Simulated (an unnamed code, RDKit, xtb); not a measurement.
# Isomers of CH10ClNSi3, a sample narrowed down

Which of a sample of isomers of CH10ClNSi3 is the most stable in the gas at 298.15 K, and what are its properties? The sample is small against all isomers, and the most stable one of this formula need not be in it.

The funnel: GFN2-xTB relaxations, single points with a density functional, relaxations at PBE0-D3(BJ)/def2-SVP, harmonic vibrations (at GFN2-xTB), and a last energy at a higher level. All values are calculated.

### Step 1. Drawing up candidates

Isomers were taken from a list of plausible structures; this is a sample, not all of them. That gives 4 candidates.

```
label                         SMILES     spin
 c364       C[SiH2]N([SiH3])[SiH2]Cl  singlet
 c629       CN([SiH3])[SiH2][SiH2]Cl  singlet
 c788  N[SiH2][C@@H]([SiH3])[SiH2]Cl  singlet
 c870         [SiH3]N[SiH2]C[SiH2]Cl  singlet
```

Candidates are built by distance geometry, with a force field where one applies, in up to four conformers (letters a to d).

### Step 2. Search with GFN2-xTB

All 16 starts are relaxed the same way. One of them, c629d (taken from a list of plausible isomers, embedded by distance geometry and MMFF94), in full:

File start.xyz:

```xyz
16
c629d
C     -1.009071    -1.119988    -1.760295
Cl     2.122532     3.890965     0.374390
N     -0.250829    -0.586337    -0.634869
Si    -0.378621    -1.295427     0.943562
Si    -0.082663     1.126170    -0.422063
Si     2.009335     1.866619     0.312475
H     -2.071051    -0.888283    -1.666037
H     -0.624232    -0.700918    -2.719725
H     -0.848732    -2.222949    -1.871294
H     -0.323218    -2.722419     0.738912
H     -1.679506    -0.922350     1.550490
H      0.740365    -0.873480     1.776463
H     -1.154231     1.653285     0.456897
H     -0.315034     1.734420    -1.762318
H      3.123058     1.433726    -0.631066
H      2.361256     1.343672     1.666956
```

Run with:

```bash
$ xtb start.xyz --gfn 2 --opt
```

The log of the run, cut to the lines that bear on the results:

```text
* xtb version 6.7.1
[...]
          :  # basis functions                  58          :
[...]
          :  # electrons                        38          :
[...]
          :  Hamiltonian                  GFN2-xTB          :
[...]
          :  net charge                          0          :
          :  unpaired electrons                  0          :
[...]
   *** convergence criteria satisfied after 15 iterations ***
[...]
   *** GEOMETRY OPTIMIZATION CONVERGED AFTER 39 ITERATIONS ***
[...]
   *** convergence criteria satisfied after 3 iterations ***
[...]
         ::                     SUMMARY                     ::
         :::::::::::::::::::::::::::::::::::::::::::::::::::::
         :: total energy             -19.987448692479 Eh    ::
         :: gradient norm              0.000539491813 Eh/a0 ::
         :: HOMO-LUMO gap              4.181637167545 eV    ::
         ::.................................................::
         :: SCC energy               -20.153937930529 Eh    ::
         :: -> isotropic ES            0.050032112529 Eh    ::
         :: -> anisotropic ES          0.002509418246 Eh    ::
         :: -> anisotropic XC          0.002488694442 Eh    ::
         :: -> dispersion             -0.014188239874 Eh    ::
         :: repulsion energy           0.166489238050 Eh    ::
         :: add. restraining           0.000000000000 Eh    ::
         :: total charge              -0.000000000000 e     ::
         :::::::::::::::::::::::::::::::::::::::::::::::::::::
[...]
        19        2.0000           -0.3729171             -10.1476 (HOMO)
        20                         -0.2192448              -5.9660 (LUMO)
[...]
     #   Z          covCN         q      C6AA      α(0)
     1   6          3.846    -0.014    20.800     6.487
     2  17          0.805    -0.301   108.678    15.948
     3   7          2.547    -0.404    30.521     8.205
     4  14          3.737     0.491    97.247    18.877
     5  14          3.759     0.436    98.528    18.996
     6  14          3.585     0.415   100.454    19.264
     7   1          0.924     0.011     2.869     2.649
     8   1          0.925     0.022     2.710     2.574
     9   1          0.925     0.022     2.698     2.569
    10   1          0.917    -0.096     5.439     3.648
    11   1          0.917    -0.098     5.485     3.663
    12   1          0.920    -0.122     6.393     3.954
    13   1          0.913    -0.094     5.363     3.622
    14   1          0.915    -0.096     5.423     3.643
[...]
     #   Z sym  total        # sym  WBO       # sym  WBO       # sym  WBO
 ---------------------------------------------------------------------------
     1   6      3.985 --     3      1.051     8      0.990     9      0.988
                             7      0.987
     2  17      1.145 --     6      1.080
     3   7      3.308 --     1      1.051     4      1.042     5      1.039
     4  14      3.714 --     3      1.042    10      0.889    11      0.888
                            12      0.886
     5  14      3.689 --     3      1.039    14      0.884    13      0.883
                             6      0.805
     6  14      3.776 --     2      1.080    16      0.895    15      0.894
                             5      0.805
     7   1      1.000 --     1      0.987
     8   1      1.000 --     1      0.990
     9   1      0.999 --     1      0.988
[...]
molecular dipole:
                 x           y           z       tot (Debye)
 q only:       -0.414      -0.888       0.186
   full:       -0.620      -1.000       0.056       2.992
molecular quadrupole (traceless):
[...]
          | TOTAL ENERGY              -19.987448692479 Eh   |
          | GRADIENT NORM               0.000539491813 Eh/α |
          | HOMO-LUMO GAP               4.181637167545 eV   |
           -------------------------------------------------
[...]
```

### Step 3. What the search left

16 of the 16 relaxations converged. 16 distinct structures remain:

```
label  start                   SMILES after     spin  energy (kcal/mol)
c364a  drawn       C[SiH2]N([SiH3])[SiH2]Cl  singlet                0.0
c364d  drawn       C[SiH2]N([SiH3])[SiH2]Cl  singlet                0.4
c364b  drawn       C[SiH2]N([SiH3])[SiH2]Cl  singlet                0.5
c364c  drawn       C[SiH2]N([SiH3])[SiH2]Cl  singlet                0.5
c870c  drawn         [SiH3]N[SiH2]C[SiH2]Cl  singlet               19.0
c870a  drawn         [SiH3]N[SiH2]C[SiH2]Cl  singlet               19.0
c870d  drawn         [SiH3]N[SiH2]C[SiH2]Cl  singlet               19.1
c870b  drawn         [SiH3]N[SiH2]C[SiH2]Cl  singlet               19.1
c629d  drawn       CN([SiH3])[SiH2][SiH2]Cl  singlet               21.4
c629c  drawn       CN([SiH3])[SiH2][SiH2]Cl  singlet               22.4
c629a  drawn       CN([SiH3])[SiH2][SiH2]Cl  singlet               22.6
c629b  drawn       CN([SiH3])[SiH2][SiH2]Cl  singlet               22.7
c788b  drawn  N[SiH2][C@@H]([SiH3])[SiH2]Cl  singlet               41.7
c788d  drawn  N[SiH2][C@@H]([SiH3])[SiH2]Cl  singlet               42.4
c788a  drawn  N[SiH2][C@@H]([SiH3])[SiH2]Cl  singlet               43.0
c788c  drawn  N[SiH2][C@@H]([SiH3])[SiH2]Cl  singlet               43.5
```

### Step 4. Single points on the low minima

A choice of the minima (the low ones first, few conformers of a pattern, up to a cap) and the lowest that fell apart get a single point at r2SCAN-D4/def2-SVP on the tight-binding geometry, and one at HF/STO-3G for comparison. The lowest singlets are also tried as triplets at the same geometry (label ending in t). Within 30 kcal/mol but not screened, among others: c364b, c364c, c870d, c870b, c629a, c629b. The first, c364a:

File input.yaml:

```yaml
basis:
  gaussian: {orbitals: def2-SVP}
crystal:
  periodic: [false, false, false]
  atoms:
    - {symbol: C, position_ang: [-1.906171, -1.619686, -0.654925]}
    - {symbol: Cl, position_ang: [-1.715091, 0.097788, -4.244004]}
    - {symbol: "N", position_ang: [-0.754475, 1.031005, -1.472027]}
    - {symbol: Si, position_ang: [-1.715169, 0.220340, -0.244155]}
    - {symbol: Si, position_ang: [0.986275, 0.889350, -1.428730]}
    - {symbol: Si, position_ang: [-1.522841, 1.594955, -2.917483]}
    - {symbol: H, position_ang: [-0.944219, -2.125346, -0.645258]}
    - {symbol: H, position_ang: [-2.549609, -2.119059, 0.063071]}
    - {symbol: H, position_ang: [-2.339707, -1.759477, -1.642114]}
    - {symbol: H, position_ang: [-1.011404, 0.419862, 1.024124]}
    - {symbol: H, position_ang: [-3.014179, 0.899549, -0.220713]}
    - {symbol: H, position_ang: [1.528981, 2.053339, -2.128289]}
    - {symbol: H, position_ang: [1.419470, -0.347904, -2.084732]}
    - {symbol: H, position_ang: [1.374874, 0.887138, -0.021672]}
    - {symbol: H, position_ang: [-0.686750, 2.623684, -3.520860]}
    - {symbol: H, position_ang: [-2.857131, 2.069547, -2.578327]}
hamiltonian: {xc: {name: r2SCAN}, dispersion: d4}
scf: {lower_state_search: off}
```

Run with:

```bash
$ dft run input.yaml --threads 4 --pin off --max-ram 7830MiB --events-out events.jsonl --progress --plain --runs-dir runs
```

The log of the run, cut to the lines that bear on the results:

```text
Warning: RAYON_NUM_THREADS=4 ignored (pool sized by the plan → 4); use --threads N
Functional definition: r2SCAN
  name "r2SCAN"
[...]
1693 factors; their error is unknown
[...]
mean field -38830.98999875 eV, -1427.0125618638 hartree, gradient 3.6e-6 eV, S^2 0.000000; 0 other end points of the search recorded, 0 dependent functions left out
reference -38830.99001097 eV, -1427.0125623126 hartree; 41, 41 occupied and 109, 109 virtual orbitals, 1693 factors
Total energy: -38831.12483069 eV, -1427.0175168459 hartree
Checks for a lower state left out: stability, starts, cluster_reference, orbital_swaps, neighbouring_geometries, increment
```

It took 2.5 s on 4 threads of Arm Neoverse V1, shared host; peak memory 0.21 GiB.

Relative energies in kcal/mol, each column from its lowest structure that stays in one piece:

| label | SMILES | spin | GFN2-xTB | HF/STO-3G | r2SCAN-D4/def2-SVP |
| --- | --- | --- | --- | --- | --- |
| c364a | C[SiH2]N([SiH3])[SiH2]Cl | singlet | 0.0 | 0.0 | 0.0 |
| c364d | C[SiH2]N([SiH3])[SiH2]Cl | singlet | 0.4 | 1.5 | 0.5 |
| c870c | [SiH3]N[SiH2]C[SiH2]Cl | singlet | 19.0 | 14.6 | 14.5 |
| c870a | [SiH3]N[SiH2]C[SiH2]Cl | singlet | 19.0 | 14.5 | 14.6 |
| c629c | CN([SiH3])[SiH2][SiH2]Cl | singlet | 22.4 | 27.8 | 36.8 |
| c629d | CN([SiH3])[SiH2][SiH2]Cl | singlet | 21.4 | 28.3 | 37.3 |
| c364at | C[SiH2]N([SiH3])[SiH2]Cl | triplet | – | – | 138.0 |
| c870ct | [SiH3]N[SiH2]C[SiH2]Cl | triplet | – | – | 147.5 |

Measured from c364a, GFN2-xTB misplaces c629d by 16 kcal/mol against r2SCAN-D4/def2-SVP, so minima dropped on its energies alone could hide the lowest isomer.

### Step 5. Refinement at PBE0-D3(BJ)/def2-SVP

3 candidates are relaxed at PBE0-D3(BJ)/def2-SVP (chosen among the lowest in one piece, one conformer a pattern). The first, c364a:

File input.yaml:

```yaml
crystal:
  periodic: [false, false, false]
  atoms:
    - symbol: C
      position_ang: [-1.906171, -1.619686, -0.654925]
    - symbol: Cl
      position_ang: [-1.715091, 0.097788, -4.244004]
    - symbol: N
      position_ang: [-0.754475, 1.031005, -1.472027]
    - symbol: Si
      position_ang: [-1.715169, 0.220340, -0.244155]
    - symbol: Si
      position_ang: [0.986275, 0.889350, -1.428730]
    - symbol: Si
      position_ang: [-1.522841, 1.594955, -2.917483]
    - symbol: H
      position_ang: [-0.944219, -2.125346, -0.645258]
    - symbol: H
      position_ang: [-2.549609, -2.119059, 0.063071]
    - symbol: H
      position_ang: [-2.339707, -1.759477, -1.642114]
    - symbol: H
      position_ang: [-1.011404, 0.419862, 1.024124]
    - symbol: H
      position_ang: [-3.014179, 0.899549, -0.220713]
    - symbol: H
      position_ang: [1.528981, 2.053339, -2.128289]
    - symbol: H
      position_ang: [1.419470, -0.347904, -2.084732]
    - symbol: H
      position_ang: [1.374874, 0.887138, -0.021672]
    - symbol: H
      position_ang: [-0.686750, 2.623684, -3.520860]
    - symbol: H
      position_ang: [-2.857131, 2.069547, -2.578327]
basis:
  gaussian:
    orbitals: def2-SVP
hamiltonian:
  xc: {name: PBE0}
  dispersion: d3bj
scf:
  lower_state_search: "off"
relax:
  f_tol: 0.006
```

Run with:

```bash
$ dft run input.yaml --threads 4 --pin off --max-ram 7830MiB --events-out events.jsonl --progress --plain --runs-dir runs
```

The log of the run, cut to the lines that bear on the results:

```text
Warning: RAYON_NUM_THREADS=4 ignored (pool sized by the plan → 4); use --threads N
[...]
Functional definition: PBE0
  name "PBE0"
[...]
1559 factors; integrals over basis functions are off by at most 5.9e-4 eV
[...]
mean field -38818.11905115 eV, -1426.5395632635 hartree, gradient 4.3e-6 eV, S^2 0.000000; 0 other end points of the search recorded, 0 dependent functions left out
[...]
reference -38818.11908442 eV, -1426.5395644861 hartree; 41, 41 occupied and 109, 109 virtual orbitals, 1559 factors
relax step   1: F+E_penalty+E_count = -38818.59223163 eV  Δ(F+E_penalty+E_count) = +0.000e0 eV  max|allowed force component| = 1.093e0 eV/Å  Δτ_max = 0.0000 Å  (15 SCF iters, accepted)
[...]
relax step  15: F+E_penalty+E_count = -38818.76127469 eV  Δ(F+E_penalty+E_count) = -2.858e-4 eV  max|allowed force component| = 9.733e-3 eV/Å  Δτ_max = 0.0183 Å  (13 SCF iters, accepted)
[...]
Atom 7 at    -2.748919    -2.102473    -0.062583 Å, force     0.000242    -0.000609     0.000331 eV/Å
Atom 8 at    -2.901949    -1.390964    -1.690812 Å, force    -0.001525     0.000429    -0.002690 eV/Å
Atom 9 at    -0.601705    -0.125724     0.921718 Å, force     0.000151    -0.000625     0.000497 eV/Å
Atom 10 at    -2.702884     0.927824     0.288056 Å, force    -0.000582     0.000495     0.000066 eV/Å
Atom 11 at     1.575956     1.777929    -2.535816 Å, force    -0.000960     0.000490     0.000725 eV/Å
Atom 12 at     1.711419    -0.245949    -1.187551 Å, force    -0.000625    -0.000178    -0.001116 eV/Å
Atom 13 at     1.437370     1.899069    -0.101910 Å, force    -0.001039     0.001413    -0.001432 eV/Å
Atom 14 at    -0.890034     2.657834    -3.481748 Å, force     0.001657    -0.000943    -0.002163 eV/Å
Atom 15 at    -2.942334     1.613677    -2.593348 Å, force    -0.000869     0.000803     0.000315 eV/Å
Dipole moment:    -0.051744     0.020459     0.242262 e Å
Checks for a lower state left out: stability, starts, cluster_reference, orbital_swaps, neighbouring_geometries, increment
```

Wall time 2.7 min (4 threads of Arm Neoverse V1, shared host); peak memory 0.42 GiB.

Energy change by step (eV): 0.0000, -0.1501, -0.1583, -0.1593, -0.1612, -0.1618, -0.1648, -0.1658, -0.1674, -0.1667, -0.1682, -0.1683, -0.1688, -0.1683, -0.1690, -0.1695, -0.1685, -0.1415, -0.1698, -0.1705, -0.1709, -0.1715, -0.1724, -0.1736, -0.1738, -0.1746, -0.1744, -0.1749, -0.1751, -0.1753.

After the run. Bond lengths: C1–Si4 1.869 Å, N3–Si4 1.770 Å, N3–Si5 1.759 Å, Cl2–Si6 2.080 Å, N3–Si6 1.730 Å, C1–H7 1.101 Å, C1–H8 1.101 Å, C1–H9 1.101 Å, Si4–H10 1.496 Å, Si4–H11 1.495 Å, Si5–H12 1.493 Å, Si5–H13 1.494 Å, Si5–H14 1.493 Å, Si6–H15 1.486 Å, Si6–H16 1.488 Å. Some angles: C1–Si4–N3 111.0°, Si4–N3–Si5 118.8°, Si4–N3–Si6 119.3°, Si5–N3–Si6 121.2°, Cl2–Si6–N3 111.3°, C1–Si4–H10 111.1°, C1–Si4–H11 110.3°, N3–Si4–H10 105.9°, N3–Si4–H11 109.5°, Si4–C1–H7 110.4°.

### Step 6. Ranking at PBE0-D3(BJ)/def2-SVP

```
label     spin  r2SCAN-D4/def2-SVP (kcal/mol)  PBE0-D3(BJ)/def2-SVP, relaxed (kcal/mol)     time
c364a  singlet                            0.0                                       0.0  2.7 min
c870c  singlet                           14.5                                      14.6     86 s
c629c  singlet                           36.8                                      33.6     61 s
```

c364a: Bond lengths: C1–Si4 1.869 Å, N3–Si4 1.770 Å, N3–Si5 1.759 Å, Cl2–Si6 2.080 Å, N3–Si6 1.730 Å, C1–H7 1.101 Å, C1–H8 1.101 Å, C1–H9 1.101 Å, Si4–H10 1.496 Å, Si4–H11 1.495 Å, Si5–H12 1.493 Å, Si5–H13 1.494 Å, Si5–H14 1.493 Å, Si6–H15 1.486 Å, Si6–H16 1.488 Å. Some angles: C1–Si4–N3 111.0°, Si4–N3–Si5 118.8°, Si4–N3–Si6 119.3°, Si5–N3–Si6 121.2°, Cl2–Si6–N3 111.3°, C1–Si4–H10 111.1°, C1–Si4–H11 110.3°, N3–Si4–H10 105.9°, N3–Si4–H11 109.5°, Si4–C1–H7 110.4°.

c870c: Bond lengths: N3–Si4 1.740 Å, C1–Si5 1.882 Å, N3–Si5 1.744 Å, C1–Si6 1.866 Å, Cl2–Si6 2.078 Å, Si4–H7 1.493 Å, Si4–H8 1.497 Å, Si4–H9 1.498 Å, N3–H10 1.016 Å, Si5–H11 1.498 Å, Si5–H12 1.493 Å, C1–H13 1.106 Å, C1–H14 1.103 Å, Si6–H15 1.490 Å, Si6–H16 1.490 Å. Some angles: Si4–N3–Si5 129.0°, C1–Si5–N3 107.6°, Si5–C1–Si6 114.8°, C1–Si6–Cl2 109.3°, N3–Si4–H7 107.4°, N3–Si4–H8 112.6°, N3–Si4–H9 112.4°, Si4–N3–H10 114.7°, Si5–N3–H10 116.3°, C1–Si5–H11 109.1°.

c629c: Bond lengths: C1–N3 1.459 Å, N3–Si4 1.747 Å, N3–Si5 1.743 Å, Cl2–Si6 2.084 Å, Si5–Si6 2.348 Å, C1–H7 1.104 Å, C1–H8 1.102 Å, C1–H9 1.106 Å, Si4–H10 1.495 Å, Si4–H11 1.498 Å, Si4–H12 1.491 Å, Si5–H13 1.503 Å, Si5–H14 1.498 Å, Si6–H15 1.491 Å, Si6–H16 1.494 Å. Some angles: C1–N3–Si4 116.3°, C1–N3–Si5 118.4°, Si4–N3–Si5 125.1°, N3–Si5–Si6 111.0°, Cl2–Si6–Si5 106.7°, N3–C1–H7 111.0°, N3–C1–H8 111.0°, N3–C1–H9 112.7°, N3–Si4–H10 110.9°, N3–Si4–H11 111.0°.

### Step 7. Are they minima? Harmonic frequencies

The lowest few in one piece go on as finalists. In this search the thermal terms come from GFN2-xTB at its own nearest minimum. The first, c364a:

File start.xyz:

```xyz
16
c364a
C     -2.211155    -1.548936    -0.848042
Cl    -1.377743    -0.047887    -4.355264
N     -0.678188     0.958343    -1.452609
Si    -1.570067     0.082835    -0.199212
Si     1.068862     1.097983    -1.307313
Si    -1.497068     1.432975    -2.900163
H     -1.378708    -2.171452    -1.209497
H     -2.748919    -2.102473    -0.062583
H     -2.901949    -1.390964    -1.690812
H     -0.601705    -0.125724     0.921718
H     -2.702884     0.927824     0.288056
H      1.575956     1.777929    -2.535816
H      1.711419    -0.245949    -1.187551
H      1.437370     1.899069    -0.101910
H     -0.890034     2.657834    -3.481748
H     -2.942334     1.613677    -2.593348
```

Run with:

```bash
$ xtb start.xyz --gfn 2 --ohess tight
```

The log of the run, cut to the lines that bear on the results:

```text
* xtb version 6.7.1
[...]
          :  # basis functions                  58          :
[...]
          :  # electrons                        38          :
[...]
          :  Hamiltonian                  GFN2-xTB          :
[...]
          :  net charge                          0          :
          :  unpaired electrons                  0          :
[...]
   *** convergence criteria satisfied after 17 iterations ***
[...]
   *** GEOMETRY OPTIMIZATION CONVERGED AFTER 44 ITERATIONS ***
[...]
   *** convergence criteria satisfied after 3 iterations ***
[...]
         ::                     SUMMARY                     ::
         :::::::::::::::::::::::::::::::::::::::::::::::::::::
         :: total energy             -20.021564847247 Eh    ::
         :: gradient norm              0.000068913390 Eh/a0 ::
         :: HOMO-LUMO gap              4.699635421584 eV    ::
         ::.................................................::
         :: SCC energy               -20.199581992647 Eh    ::
         :: -> isotropic ES            0.062667702501 Eh    ::
         :: -> anisotropic ES          0.002103635732 Eh    ::
         :: -> anisotropic XC          0.002487480065 Eh    ::
         :: -> dispersion             -0.015663817322 Eh    ::
         :: repulsion energy           0.178017145400 Eh    ::
         :: add. restraining           0.000000000000 Eh    ::
         :: total charge               0.000000000000 e     ::
         :::::::::::::::::::::::::::::::::::::::::::::::::::::
[...]
        19        2.0000           -0.3801609             -10.3447 (HOMO)
        20                         -0.2074525              -5.6451 (LUMO)
[...]
molecular dipole:
                 x           y           z       tot (Debye)
 q only:        0.076       0.287       0.650
   full:        0.062       0.202       0.618       1.661
molecular quadrupole (traceless):
[...]
          | TOTAL ENERGY              -20.021564847267 Eh   |
          | TOTAL ENTHALPY            -19.907704522530 Eh   |
          | TOTAL FREE ENERGY         -19.957939557101 Eh   |
          | GRADIENT NORM               0.000068942482 Eh/α |
[...]
```

### Step 8. Thermal terms of the finalists

As xtb prints them, at 298.15 K, with its own treatment of low modes:

| label | SMILES | spin | lowest mode (cm⁻¹) | zero-point (kcal/mol) | G − E (kcal/mol) |
| --- | --- | --- | --- | --- | --- |
| c364a | C[SiH2]N([SiH3])[SiH2]Cl | singlet | 15 | 63.6 | 39.9 |
| c870c | [SiH3]N[SiH2]C[SiH2]Cl | singlet | 18 | 63.1 | 39.1 |
| c629c | CN([SiH3])[SiH2][SiH2]Cl | singlet | 18 | 63.7 | 40.0 |

(Continued in part 2 of 2.)
